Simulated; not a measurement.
# Zn2O3: what a guessed cell relaxes into

Aim: relax a trial structure of Zn2O3 and see where it ends.

Method: DFT PBE, scalar-relativistic, plane waves, PAW.

## (1) The structure to begin with

The structure is tetragonal, space group P4/mmm (No. 123). The conventional cell has a = 3.829 Å, b = 3.829 Å, c = 4.120 Å, α = 90.00°, β = 90.00°, γ = 90.00°. Zn (site symmetry 4mm) is surrounded by 2 Zn at 1.98 to 2.14 Å and 4 O at 2.16 Å. Around O (site symmetry 4/mmm) lie 4 O at 1.91 Å. Around O (site symmetry mmm) lie 2 O at 1.91 Å and 4 Zn at 2.16 Å.

Structure file:

```
Zn O
1.0
     3.82891    0.00000    0.00000
     0.00000    3.82891    0.00000
     0.00000    0.00000    4.12001
Zn O
2 3
Cartesian
  0.0000 0.0000 1.0700
  0.0000 0.0000 3.0500
  1.9145 1.9145 2.0600
  0.0000 1.9145 2.0600
  1.9145 0.0000 2.0600
```

The cell is invented: random cell by space group and Wyckoff sites (P4/mmm, No. 123). Its size is a rough estimate.

## (2) The guess as it stands, on a coarse mesh

The input, input.yaml:

```yaml
crystal:
  lattice:
    - [3.82890658, 0.0, 0.0]
    - [0.0, 3.82890658, 0.0]
    - [0.0, 0.0, 4.12001085]
  atoms:
    - { symbol: Zn, position: [0.0, 0.0, 0.25970253] }
    - { symbol: Zn, position: [0.0, 0.0, 0.74029747] }
    - { symbol: O, position: [0.5, 0.5, 0.5] }
    - { symbol: O, position: [0.0, 0.5, 0.5] }
    - { symbol: O, position: [0.5, 0.0, 0.5] }
basis:
  ecutwfc: 420
kpoints:
  mp_grid: { grid: [4, 4, 4] }
hamiltonian:
  xc: pbe
scf:
  occupations: { method: gaussian, width: 0.1 }
  lower_state_search: "off"
output:
  forces: true
  stress: true
  eigenvalues: true
```

Launch:

```sh
$ dft run input.yaml --threads 1 --pin off --max-ram 2560MiB --backend cpu --events-out ev --progress --plain --runs-dir out
```

Output, shortened:

```text
[...]
SCF converged after 10 iterations
Free energy (F): -8330.396687 eV
[...]
E sigma→0 (E₀):  -8330.387943 eV
Entropy (-TS):   -0.017489 eV (-3.498 meV/atom)
Fermi energy:    6.335555 eV
[...]
--- Forces (eV/Å), atoms counted from 1 ---
  atom   1  Zn    -0.00000000     0.00000000    -3.63169508
  atom   2  Zn     0.00000000     0.00000000     3.63169508
  atom   3  O      0.00000000    -0.00000000    -0.00000000
  atom   4  O      0.00000000     0.00000000     0.00000000
  atom   5  O      0.00000000    -0.00000000    -0.00000000
[...]
--- Stress (GPa, compression-positive) ---
        0.443688       0.000000      -0.000000
        0.000000       0.443688      -0.000000
       -0.000000      -0.000000      50.400701
  P = ⅓ Tr σ = 17.0960 GPa (170.960 kbar)
--- Band table (eV; the first three rows and the last of 18) ---
  k-point 0: bands = ["-14.0543", "-11.0684", "-8.2573", "-2.4809", "-2.1264", "-2.1264", "-0.1277", "-0.0281", "-0.0068", "0.0861", "0.0861", "0.3338", "0.3726", "0.7885", "0.7885", "2.8008", "3.4757", "3.4757", "3.8286", "4.7813", "6.2914", "9.7792", "9.7792", "9.9219", "14.9205", "14.9205"]
[...]
```

Wall time 2.2 s (1 thread of Arm Neoverse V1, shared host); peak memory 0.31 GiB.

Read-out: pressure 17.1 GPa, largest force 3.63 eV/Å, gap on this mesh none (metal). A cheap, loose relaxation comes first.

## (3) Spin check on a coarse mesh

input.yaml: that of step 2 with these lines changed.

```diff
@@ -8,5 +8,5 @@
     - { symbol: Zn, position: [0.0, 0.0, 0.74029747] }
-    - { symbol: O, position: [0.5, 0.5, 0.5] }
-    - { symbol: O, position: [0.0, 0.5, 0.5] }
-    - { symbol: O, position: [0.5, 0.0, 0.5] }
+    - { symbol: O, position: [0.5, 0.5, 0.5], spin: 1.0 }
+    - { symbol: O, position: [0.0, 0.5, 0.5], spin: 1.0 }
+    - { symbol: O, position: [0.5, 0.0, 0.5], spin: 1.0 }
 basis:
@@ -24 +24,4 @@
   eigenvalues: true
+  populations: true
+magnetization:
+  spin_polarized: true
```

Launch:

```sh
$ dft run input.yaml --threads 1 --pin off --max-ram 2560MiB --backend cpu --events-out ev --progress --plain --runs-dir out
```

Output, shortened:

```text
[...]
SCF converged after 24 iterations
Magnetization: 0.1766 μB (21.0883 up, 20.9117 down)
Absolute magnetization: 0.1828 μB (∫|ρ↑−ρ↓|, with the PAW one-centre terms)
Spin contamination: 0.0010 ħ² per cell (⟨S²⟩ above its minimum at these occupations)
[...]
        0.000000       0.406012      -0.000000
       -0.000000      -0.000000      50.450526
  P = ⅓ Tr σ = 17.0875 GPa (170.875 kbar)
--- Band table (eV; the first three rows and the last of 36) ---
[... band rows left out ...]
[...]
--- Löwdin populations: 5 sites ---
  site symbol       q [e]    m [muB]
     0     Zn     10.9262     0.0385
     1     Zn     10.9262     0.0385
     2      O      6.2850     0.0150
     3      O      6.7514     0.0335
     4      O      6.7514     0.0335
  spilling = 0.008567 (of n_electrons = 42.000000)
```

It took 9.8 s on 1 thread of Arm Neoverse V1, shared host; peak memory 0.33 GiB.

By site:

```csv
atom,moment in the atom's sphere (μB),Löwdin electrons
Zn1,0.01,10.93
Zn2,0.01,10.93
O3,0.01,6.29
O4,0.03,6.75
O5,0.03,6.75
```

The Löwdin counts miss 0.36 of the 42 electrons, which the atomic orbitals do not span, so they are no charges.

The same cell is solved with trial moments on O. The largest site moment that stays is 0.03 μB and the cell's total 0.18 μB. The workflow keeps spin only above 0.25 μB on a site, so the next run goes without spin.

(Part 1 of 3 ends here.)
